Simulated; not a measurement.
# PbO: one candidate of a structure search

Aim: relax a trial structure of PbO and see where it ends.

Program: an electronic-structure code. Level of theory: DFT PBE, scalar-relativistic, plane waves, PAW. These are calculated values, not measurements.

### 1 The starting structure

The structure is tetragonal, space group I-42d (No. 122). Conventional cell: a = 7.842 Å, b = 7.842 Å, c = 5.545 Å, α = 90.00°, β = 90.00°, γ = 90.00°. Pb (site symmetry 2) is surrounded by 3 O at 1.96 Å. O (site symmetry 2) has 3 Pb at 1.96 Å as nearest neighbours.

As a file:

```xyz
8
Lattice="-3.9212 3.9212 2.7727 3.9212 -3.9212 2.7727 3.9212 3.9212 -2.7727" Properties=species:S:1:pos:R:3 pbc="T T T"
Pb    1.9606    2.9409   -0.6932
Pb    1.9606    0.9803    2.0795
Pb   -0.9803    1.9606    3.4659
Pb    4.9015    1.9606    0.6932
O     0.9803    1.9606    3.4659
O     2.9409    1.9606    0.6932
O     1.9606   -0.9803    2.0795
O     1.9606    4.9015   -0.6932
```

A structure generator made this guess: 3-connected net, two elements alternating (I-42d, No. 122). The dimensions are guesses.

### 2 The guess as it stands, on a coarse mesh

The input, input.yaml:

```yaml
crystal:
  lattice:
    - [-3.92121697, 3.92121697, 2.77271706]
    - [3.92121697, -3.92121697, 2.77271706]
    - [3.92121697, 3.92121697, -2.77271706]
  atoms:
    - { symbol: Pb, position: [0.25000012, 0.125, 0.62500012] }
    - { symbol: Pb, position: [0.49999988, 0.625, 0.37499988] }
    - { symbol: Pb, position: [0.875, 0.50000012, 0.12500012] }
    - { symbol: Pb, position: [0.375, 0.74999988, 0.87499988] }
    - { symbol: O, position: [0.875, 0.74999988, 0.37499988] }
    - { symbol: O, position: [0.375, 0.50000012, 0.62500012] }
    - { symbol: O, position: [0.25000012, 0.625, 0.12500012] }
    - { symbol: O, position: [0.49999988, 0.125, 0.87499988] }
basis:
  ecutwfc: 420
kpoints:
  mp_grid: { grid: [4, 4, 4] }
hamiltonian:
  xc: pbe
scf:
  occupations: { method: gaussian, width: 0.1 }
  lower_state_search: "off"
output:
  forces: true
  stress: true
  eigenvalues: true
```

Command:

```bash
> dft run input.yaml --threads 1 --pin off --max-ram 2560MiB --backend cpu --events-out ev --progress --plain --runs-dir out
```

Log (excerpt; [...] marks lines left out):

```text
Warning: RAYON_NUM_THREADS=1 ignored (pool sized by the plan → 1); use --threads N
[...]
Pseudopotentials: kind: paw
Pseudopotential: Pb, paw, valence charge 14, recommended cutoff 420 eV (normal), Pb.paw
Pseudopotential: O, paw, valence charge 6, recommended cutoff 420 eV (normal), O.paw
Functional definition: PBE
[...]
Crystal: 8 atoms, lattice volume = 170.533 Å³
Basis set: ecut = 420 eV, 3349 PW (Γ), exchange–correlation on 90×90×90 points (8 copies of the dense FFT grid, shifted against one another)
Bands: 48, of which v1, the nominal top of the filled ones, is band 40 counted from 1 (39 counted from 0)
Symmetry: 8 space group operations
Space group: I-42d (ITA 122), of the structure as read, at distance tolerance 5.5e-5 Å
[...]
Entropy (-TS):   -0.037010 eV (-4.626 meV/atom)
Fermi energy:    9.234638 eV
[...]
--- Forces (eV/Å), atoms counted from 1 ---
  atom   1  Pb     0.00000000    -0.21126972    -0.00000000
  atom   2  Pb    -0.00000000     0.21126972     0.00000000
  atom   3  Pb    -0.21126972     0.00000000    -0.00000000
  atom   4  Pb     0.21126972     0.00000000    -0.00000000
  atom   5  O     -0.22599069     0.00000000     0.00000000
  atom   6  O      0.22599069     0.00000000     0.00000000
  atom   7  O     -0.00000000     0.22599069     0.00000000
  atom   8  O     -0.00000000    -0.22599069    -0.00000000
[...]
--- Stress (GPa, compression-positive) ---
       47.562852      -0.000000       0.000000
       -0.000000      47.562852      -0.000000
       -0.000000      -0.000000      45.279573
  P = ⅓ Tr σ = 46.8018 GPa (468.018 kbar)
--- Band table (eV; the first three rows and the last of 13) ---
[...]
```

Wall time 12 s (1 thread of Arm Neoverse V1, shared host); peak memory 0.4 GiB.

The probe gives pressure 46.8 GPa, largest force 0.23 eV/Å, gap on this mesh none (metal). A guess like this is first relaxed loosely on the coarse mesh.

### 3 Coarse relaxation

Edit input.yaml of step 2 so:

```diff
@@ -27 +27,6 @@
   eigenvalues: true
+relax:
+  adjacent_minimum: "off"
+  f_tol: 0.04
+  max_steps: 70
+  cell: { stress_tol: 0.4 }
```

Command:

```bash
> dft run input.yaml --threads 1 --pin off --max-ram 2560MiB --backend cpu --events-out ev --progress --plain --runs-dir out
```

Log:

```text
Warning: RAYON_NUM_THREADS=1 ignored (pool sized by the plan → 1); use --threads N
Engine: dft, aarch64-unknown-linux-gnu
Pseudopotentials: kind: paw
Pseudopotential: Pb, paw, valence charge 14, recommended cutoff 420 eV (normal), Pb.paw
Pseudopotential: O, paw, valence charge 6, recommended cutoff 420 eV (normal), O.paw
Functional definition: PBE
  parameter kappa = 0.804
  parameter beta = 0.06672455060314922
  exchange = pbe_x(kappa = kappa, mu = beta*pi^2/3)
  correlation = pbe_c(beta = beta)
Crystal: 8 atoms, lattice volume = 170.533 Å³
Basis set: ecut = 420 eV, 3349 PW (Γ), exchange–correlation on 90×90×90 points (8 copies of the dense FFT grid, shifted against one another)
Bands: 48, of which v1, the nominal top of the filled ones, is band 40 counted from 1 (39 counted from 0)
Symmetry: 8 space group operations
Space group: I-42d (ITA 122), of the structure as read, at distance tolerance 5.5e-5 Å
k-points: 13 of 64 (time reversal used)
Non-local potential: Pb, projectors of the file, l = 0: 2, l = 1: 2, l = 2: 2, l = 3: 2
Non-local potential: O, projectors of the file, l = 0: 2, l = 1: 2, l = 2: 1
PAW form: soft (Blöchl's): semilocal exchange-correlation on the pseudo side does not see the compensation charge
PAW one-centre angular grid: Pb, 590 points (default); XC on 64 Gauss nodes
PAW one-centre angular grid: O, 110 points (default); XC on 64 Gauss nodes
Initial density: superposition of atomic densities (neutral atoms: chi_scale 0, normalization atom), corrected by the library's trained network
Initial wavefunctions: pseudopotential atomic-orbital guess
Functional: x = pbe(κ = 0.804, μ = 0.2195149727645171), c = pbe(β = 0.06672455060314922)
SCF iter   1: F=—  HF=-49878.203337 eV  |F-HF|=—  |Δ(HF+E_count)|=         —  Δρ=2.18e-2  dr2=9.75e-1  ethr=1.77e-3  ⟨swp⟩=10.0  Hψ=3536  notcnv=0
preconditioner: auto → LDOS  [metal: Δε(μ)=0.016 eV  Ē_g=15.772 eV  σ=0.100 eV  W_gap=0.09  n_scr=38 (ndim 8)  ℏωp=25.4 eV  f_vac=0.140  D(μ)=7.85/eV (n_scr^D=70)  β→1.0]
SCF iter   2: F=—  HF=-49878.048232 eV  |F-HF|=—  |Δ(HF+E_count)|=   1.55e-1  Δρ=1.01e-2  dr2=2.03e-1  ethr=1.22e-3  ⟨swp⟩=3.0  Hψ=814  notcnv=0  defer=32
SCF iter   3: F=—  HF=-49878.015978 eV  |F-HF|=—  |Δ(HF+E_count)|=   3.23e-2  Δρ=4.50e-3  dr2=4.08e-2  ethr=2.54e-4  ⟨swp⟩=3.0  Hψ=1332  notcnv=0  defer=32
SCF iter   4: F=—  HF=-49878.006476 eV  |F-HF|=—  |Δ(HF+E_count)|=   9.50e-3  Δρ=1.47e-3  dr2=4.54e-3  ethr=5.10e-5  ⟨swp⟩=2.0  Hψ=1087  notcnv=0  defer=32
SCF iter   5: F=—  HF=-49878.005170 eV  |F-HF|=—  |Δ(HF+E_count)|=   1.31e-3  Δρ=3.25e-4  dr2=2.45e-4  ethr=5.67e-6  ⟨swp⟩=2.8  Hψ=1103  notcnv=0  defer=32
SCF iter   6: F=—  HF=-49878.005139 eV  |F-HF|=—  |Δ(HF+E_count)|=   3.09e-5  Δρ=1.12e-4  dr2=2.21e-5  ethr=3.06e-7  ⟨swp⟩=3.0  Hψ=1153  notcnv=0  defer=32
SCF iter   7: F=—  HF=-49878.005155 eV  |F-HF|=—  |Δ(HF+E_count)|=   1.59e-5  Δρ=3.57e-5  dr2=2.65e-6  ethr=2.77e-8  ⟨swp⟩=3.3  Hψ=1381  notcnv=0  defer=30
SCF iter   8: F=—  HF=-49878.005157 eV  |F-HF|=—  |Δ(HF+E_count)|=   1.83e-6  Δρ=6.89e-6  dr2=1.35e-7  ethr=3.31e-9  ⟨swp⟩=3.2  Hψ=1269  notcnv=0  defer=30
SCF iter   9: F=-49878.005157 eV  HF=-49878.005157 eV  |F-HF|=2.91e-10  |Δ(HF+E_count)|=   1.04e-7  Δρ=2.58e-6  dr2=1.57e-8  ethr=1.25e-10  ⟨swp⟩=14.5  Hψ=3275  notcnv=0
SCF 1 converged in 9 iterations: F = -49878.005157 eV  dr2 = 1.57e-8
relax step   1: F+E_penalty+E_count = -49878.00515661 eV  Δ(F+E_penalty+E_count) = +0.000e0 eV  max|allowed force component| = 2.260e-1 eV/Å  Δτ_max = 0.0000 Å  P = +46.802 GPa  Ω = 170.533 Å³  (9 SCF iters, dr2 threshold 1.00e-7 eV, accepted)
[... from here on, the SCF cycles and remarks between the steps are left out ...]
relax step   2: F+E_penalty+E_count = -49883.67445815 eV  Δ(F+E_penalty+E_count) = -5.669e0 eV  max|allowed force component| = 8.015e-2 eV/Å  Δτ_max = 0.0093 Å  P = +26.680 GPa  Ω = 196.078 Å³  energy of the carried Pulay correction = -3.798e-2 eV  (7 SCF iters, dr2 threshold 8.00e-7 eV, accepted)
relax step   3: F+E_penalty+E_count = -49887.14696076 eV  Δ(F+E_penalty+E_count) = -3.473e0 eV  max|allowed force component| = 1.220e-1 eV/Å  Δτ_max = 0.0034 Å  P = +13.349 GPa  Ω = 224.551 Å³  energy of the carried Pulay correction = -7.457e-2 eV  (8 SCF iters, dr2 threshold 8.00e-7 eV, accepted)
relax step   4: F+E_penalty+E_count = -49888.52212256 eV  Δ(F+E_penalty+E_count) = -1.375e0 eV  max|allowed force component| = 1.827e-1 eV/Å  Δτ_max = 0.0383 Å  P = +3.294 GPa  Ω = 251.445 Å³  energy of the carried Pulay correction = -1.047e-1 eV  (7 SCF iters, dr2 threshold 8.00e-7 eV, accepted)
relax step   5: F+E_penalty+E_count = -49888.63507127 eV  Δ(F+E_penalty+E_count) = -1.129e-1 eV  max|allowed force component| = 2.795e-1 eV/Å  Δτ_max = 0.0718 Å  P = -0.404 GPa  Ω = 262.149 Å³  energy of the carried Pulay correction = -1.157e-1 eV  (7 SCF iters, dr2 threshold 8.00e-7 eV, accepted)
relax step   6: F+E_penalty+E_count = -49888.64496151 eV  Δ(F+E_penalty+E_count) = -9.890e-3 eV  max|allowed force component| = 2.580e-1 eV/Å  Δτ_max = 0.0054 Å  P = -0.090 GPa  Ω = 261.035 Å³  energy of the carried Pulay correction = -1.146e-1 eV  (5 SCF iters, dr2 threshold 8.00e-7 eV, accepted)
relax step   7: F+E_penalty+E_count = -49888.68317245 eV  Δ(F+E_penalty+E_count) = -3.821e-2 eV  max|allowed force component| = 2.160e-1 eV/Å  Δτ_max = 0.0633 Å  P = +0.628 GPa  Ω = 257.531 Å³  energy of the carried Pulay correction = -1.110e-1 eV  (6 SCF iters, dr2 threshold 8.00e-7 eV, accepted)
relax step   8: F+E_penalty+E_count = -49888.71613968 eV  Δ(F+E_penalty+E_count) = -3.297e-2 eV  max|allowed force component| = 1.180e-1 eV/Å  Δτ_max = 0.0602 Å  P = +0.512 GPa  Ω = 257.120 Å³  energy of the carried Pulay correction = -1.106e-1 eV  (7 SCF iters, dr2 threshold 8.00e-7 eV, accepted)
relax step   9: F+E_penalty+E_count = -49888.73336202 eV  Δ(F+E_penalty+E_count) = -1.722e-2 eV  max|allowed force component| = 1.367e-1 eV/Å  Δτ_max = 0.1039 Å  P = -0.023 GPa  Ω = 256.674 Å³  energy of the carried Pulay correction = -1.101e-1 eV  (7 SCF iters, dr2 threshold 8.00e-7 eV, accepted)
relax step  10: F+E_penalty+E_count = -49888.73250377 eV  Δ(F+E_penalty+E_count) = +8.583e-4 eV  max|allowed force component| = 1.395e-1 eV/Å  Δτ_max = 0.0356 Å  P = +0.178 GPa  Ω = 257.992 Å³  energy of the carried Pulay correction = -1.115e-1 eV  (6 SCF iters, dr2 threshold 8.00e-7 eV, accepted)
relax step  11: F+E_penalty+E_count = -49888.73758724 eV  Δ(F+E_penalty+E_count) = -5.083e-3 eV  max|allowed force component| = 1.123e-3 eV/Å  Δτ_max = 0.0162 Å  P = -0.010 GPa  Ω = 257.668 Å³  energy of the carried Pulay correction = -1.111e-1 eV  (5 SCF iters, dr2 threshold 8.00e-7 eV, accepted)
relax step  12: F+E_penalty+E_count = -49889.78119061 eV  Δ(F+E_penalty+E_count) = -1.044e0 eV  max|allowed force component| = 1.000e-2 eV/Å  Δτ_max = 0.0000 Å  P = +4.496 GPa  Ω = 257.668 Å³  stress off target by 4.54e0 GPa  SCF on the basis re-selected at this cell (its energy is not comparable with the rows above)  (7 SCF iters)
relax step  13: F+E_penalty+E_count = -49890.17773232 eV  Δ(F+E_penalty+E_count) = -3.965e-1 eV  max|allowed force component| = 7.411e-2 eV/Å  Δτ_max = 0.1211 Å  P = +0.973 GPa  Ω = 283.000 Å³  energy of the carried Pulay correction = -4.432e-2 eV  (7 SCF iters, dr2 threshold 8.00e-7 eV, accepted)
relax step  14: F+E_penalty+E_count = -49890.20711835 eV  Δ(F+E_penalty+E_count) = -2.939e-2 eV  max|allowed force component| = 6.472e-2 eV/Å  Δτ_max = 0.0200 Å  P = -0.028 GPa  Ω = 293.307 Å³  energy of the carried Pulay correction = -7.126e-2 eV  (6 SCF iters, dr2 threshold 8.00e-7 eV, accepted)
relax step  15: F+E_penalty+E_count = -49890.22114860 eV  Δ(F+E_penalty+E_count) = -1.403e-2 eV  max|allowed force component| = 1.336e-1 eV/Å  Δτ_max = 0.1170 Å  P = -0.217 GPa  Ω = 299.309 Å³  energy of the carried Pulay correction = -8.667e-2 eV  (7 SCF iters, dr2 threshold 2.62e-7 eV, accepted)
relax step  16: F+E_penalty+E_count = -49890.22156382 eV  Δ(F+E_penalty+E_count) = -4.152e-4 eV  max|allowed force component| = 4.755e-2 eV/Å  Δτ_max = 0.0166 Å  P = +0.124 GPa  Ω = 300.525 Å³  energy of the carried Pulay correction = -8.973e-2 eV  (6 SCF iters, dr2 threshold 8.00e-7 eV, accepted)
relax step  17: F+E_penalty+E_count = -49890.22434743 eV  Δ(F+E_penalty+E_count) = -2.784e-3 eV  max|allowed force component| = 5.922e-3 eV/Å  Δτ_max = 0.0166 Å  P = +0.011 GPa  Ω = 299.722 Å³  energy of the carried Pulay correction = -8.771e-2 eV  (6 SCF iters, dr2 threshold 1.41e-7 eV, accepted)
relax step  18: F+E_penalty+E_count = -49890.38221712 eV  Δ(F+E_penalty+E_count) = -1.579e-1 eV  max|allowed force component| = 6.449e-3 eV/Å  Δτ_max = 0.0000 Å  P = +0.456 GPa  Ω = 299.722 Å³  stress off target by 7.00e-1 GPa  SCF on the basis re-selected at this cell (its energy is not comparable with the rows above)  (7 SCF iters)
relax step  19: F+E_penalty+E_count = -49890.44810700 eV  Δ(F+E_penalty+E_count) = -6.589e-2 eV  max|allowed force component| = 5.897e-2 eV/Å  Δτ_max = 0.0233 Å  P = +0.026 GPa  Ω = 307.474 Å³  energy of the carried Pulay correction = -9.558e-3 eV  (7 SCF iters, dr2 threshold 8.00e-7 eV, accepted)
relax step  20: F+E_penalty+E_count = -49890.46367674 eV  Δ(F+E_penalty+E_count) = -1.557e-2 eV  max|allowed force component| = 9.350e-2 eV/Å  Δτ_max = 0.0433 Å  P = +0.275 GPa  Ω = 314.307 Å³  energy of the carried Pulay correction = -1.963e-2 eV  (7 SCF iters, dr2 threshold 2.17e-7 eV, accepted)
relax step  21: F+E_penalty+E_count = -49890.46029637 eV  Δ(F+E_penalty+E_count) = +3.380e-3 eV  max|allowed force component| = 3.643e-2 eV/Å  Δτ_max = 0.0293 Å  P = -0.258 GPa  Ω = 319.472 Å³  energy of the carried Pulay correction = -2.795e-2 eV  (7 SCF iters, dr2 threshold 5.46e-7 eV, accepted)
relax step  22: F+E_penalty+E_count = -49890.54384293 eV  Δ(F+E_penalty+E_count) = -8.355e-2 eV  max|allowed force component| = 3.790e-2 eV/Å  Δτ_max = 0.0000 Å  P = -0.035 GPa  Ω = 319.472 Å³  stress off target by 3.92e-1 GPa  SCF on the basis re-selected at this cell (its energy is not comparable with the rows above)  (7 SCF iters)
basis re-selected at this cell: Δ(F+E_penalty+E_count) = -8.355e-2 eV, ΔP = +0.224 GPa vs the last step (what re-selecting the basis moved, of the pressure what is left beyond the Pulay correction that the steps carried, after the strain that the cell walked since its last selection, with what the two solves' SCF thresholds leave and, on support functions, any second-order correction that the steps lacked; it is no measure of the basis error at this ecutwfc). This SCF's stress stands 3.92e-1 GPa from its target on what of the cell is left free (relax.cell.stress_tol is 4.00e-1 GPa) and its largest allowed force component is 3.79e-2 eV/Å (relax.f_tol is 4.00e-2 eV/Å): within both
SCF converged after 7 iterations
Free energy (F): -49890.543843 eV
Harris-Foulkes:  -49890.543843 eV  (|F-HF|=2.18e-10)
Internal energy: -49890.543843 eV  (E = F + TS)
E sigma→0 (E₀):  -49890.543843 eV
Fermi energy:    2.702623 eV
--- Per-component energies (eV) ---
  E_band       = -706.543586
  E_kinetic    = 1842.146034
  E_local      = -9594.875738  (includes V_loc(G=0)·N_el)
  E_nonlocal   = 1594.891884
  E_hartree    = 3913.118768
  E_xc         = -1173.194579
  E_vxc        = -898.636312  (∫ρ·V_xc dr)
  E_paw        = -42251.401531  (= ΣΔE_a)
  E_vpaw       = -1476.316090  (= ΣTr[D̂ρ^β])
  E_aug_tail   = 0.009647  (compensation charges beyond the density's cutoff)
  E_ewald      = -4221.238327
  E_smearing   = -0.000000  (= −TS)
  E_closure    = -0.000000  (closes the sum)
  Σ components = -49890.543843   (vs F -49890.543843, Δ=0.00e0)
--- Forces (eV/Å), atoms counted from 1 ---
  atom   1  Pb     0.00000000    -0.03790074     0.00000000
  atom   2  Pb    -0.00000000     0.03790074     0.00000000
  atom   3  Pb    -0.03790074     0.00000000     0.00000000
  atom   4  Pb     0.03790074     0.00000000    -0.00000000
  atom   5  O      0.03208620     0.00000000     0.00000000
  atom   6  O     -0.03208620     0.00000000     0.00000000
  atom   7  O      0.00000000    -0.03208620     0.00000000
  atom   8  O     -0.00000000     0.03208620     0.00000000
  max |Σ_I F_I| component: 4.47e-17 eV/Å
--- Stress (GPa, compression-positive) ---
        0.143859       0.000000       0.000000
        0.000000       0.143859      -0.000000
        0.000000       0.000000      -0.391894
  P = ⅓ Tr σ = -0.0347 GPa (-0.347 kbar)
--- Band table (eV; the first three rows and the last of 13) ---
  k-point 0: bands = ["-15.5780", "-15.5780", "-15.4021", "-15.3285", "-14.1939", "-14.1939", "-14.0744", "-14.0744", "-14.0728", "-14.0718", "-14.0616", "-14.0582", "-14.0509", "-14.0509", "-13.9630", "-13.9518", "-13.8776", "-13.8372", "-13.8372", "-13.8110", "-13.4927", "-13.4480", "-12.3724", "-12.3724", "-5.8512", "-5.8512", "-4.1535", "-3.8240", "-1.2490", "-0.7831", "-0.4677", "-0.4677", "-0.2932", "0.3115", "0.3115", "0.8624", "1.0357", "1.4159", "1.8797", "1.8797", "3.4524", "4.1832", "4.1832", "4.6828", "5.0736", "6.1532", "6.1532", "6.3422"]
[... 3 lines left out ...]
--- Relaxed structure (19 steps of the walk, 19 accepted, 3 SCFs on fresh bases) ---
  F+E_penalty+E_count = -49890.54384293 eV   max|allowed force component| = 3.790e-2 eV/Å   (the final SCF, on the basis selected at the relaxed cell)
  cell:  # Å, volume = 319.4722 Å³
    - [-5.321669882374718, 5.321669882374719, 2.820182843841768]
    - [5.321669882374718, -5.321669882374719, 2.820182843841768]
    - [5.321669882374718, 5.321669882374719, -2.820182843841768]
  atoms:
    - { symbol: Pb, position: [0.25469206066348526, 0.12500000000000003, 0.6296920606634853] }
    - { symbol: Pb, position: [0.49530793933651474, 0.625, 0.37030793933651485] }
    - { symbol: Pb, position: [0.8749999999999999, 0.5046920606634852, 0.1296920606634852] }
    - { symbol: Pb, position: [0.375, 0.7453079393365151, 0.8703079393365151] }
    - { symbol: O, position: [0.875, 0.7918302844412801, 0.4168302844412803] }
    - { symbol: O, position: [0.375, 0.45816971555872, 0.5831697155587199] }
    - { symbol: O, position: [0.2081697155587197, 0.625, 0.0831697155587198] }
    - { symbol: O, position: [0.5418302844412799, 0.125, 0.9168302844412799] }
```

Wall time 5.2 min (1 thread of Arm Neoverse V1, shared host); peak memory 0.56 GiB.

The steps of the relaxation:

```csv
step,energy from step 1 (eV/cell),largest force component (eV/Å),pressure (GPa),volume (Å³)
1,0.0000,0.2260,46.80,170.53
2,-5.6693,0.0801,26.68,196.08
3,-9.1418,0.1220,13.35,224.55
4,-10.5170,0.1827,3.29,251.44
5,-10.6299,0.2795,-0.40,262.15
6,-10.6398,0.2580,-0.09,261.04
7,-10.6780,0.2160,0.63,257.53
8,-10.7110,0.1180,0.51,257.12
9,-10.7282,0.1367,-0.02,256.67
10,-10.7273,0.1395,0.18,257.99
11,-10.7324,0.0011,-0.01,257.67
12,-11.7760,0.0100,4.50,257.67
13,-12.1726,0.0741,0.97,283.00
14,-12.2020,0.0647,-0.03,293.31
15,-12.2160,0.1336,-0.22,299.31
16,-12.2164,0.0476,0.12,300.52
17,-12.2192,0.0059,0.01,299.72
18,-12.3771,0.0064,0.46,299.72
19,-12.4429,0.0590,0.03,307.47
20,-12.4585,0.0935,0.27,314.31
21,-12.4551,0.0364,-0.26,319.47
22,-12.5387,0.0379,-0.03,319.47
```

Step 1 is the start. Steps 12, 18, 22 each repeat the geometry before them on a plane-wave basis chosen anew, so the energy can jump there without any move. The walk judges its steps with a correction for the finite basis (Pulay term) that this column leaves out, so accepted steps can climb here and lower ones be refused.

Lengths and angles in the start's conventional setting:

|  | before | after | change |
| --- | --- | --- | --- |
| a (Å) | 7.842 | 10.643 | +35.7 % |
| b (Å) | 7.842 | 10.643 | +35.7 % |
| c (Å) | 5.545 | 5.640 | +1.7 % |
| volume (Å³/atom) | 21.32 | 39.93 | +87.3 % |
| shortest distance (Å) | 1.961 | 2.163 | +10.3 % |
| space group (0.01 Å) | I-42d | I-42d | same |

The end holds layers, chains or molecules that no bond joins, and this functional has no dispersion term, so the space between them comes out too large.

Forces and stress were held to the start's 8 operations: a distortion of lower symmetry was not tested.

[end of part 1 of 4]
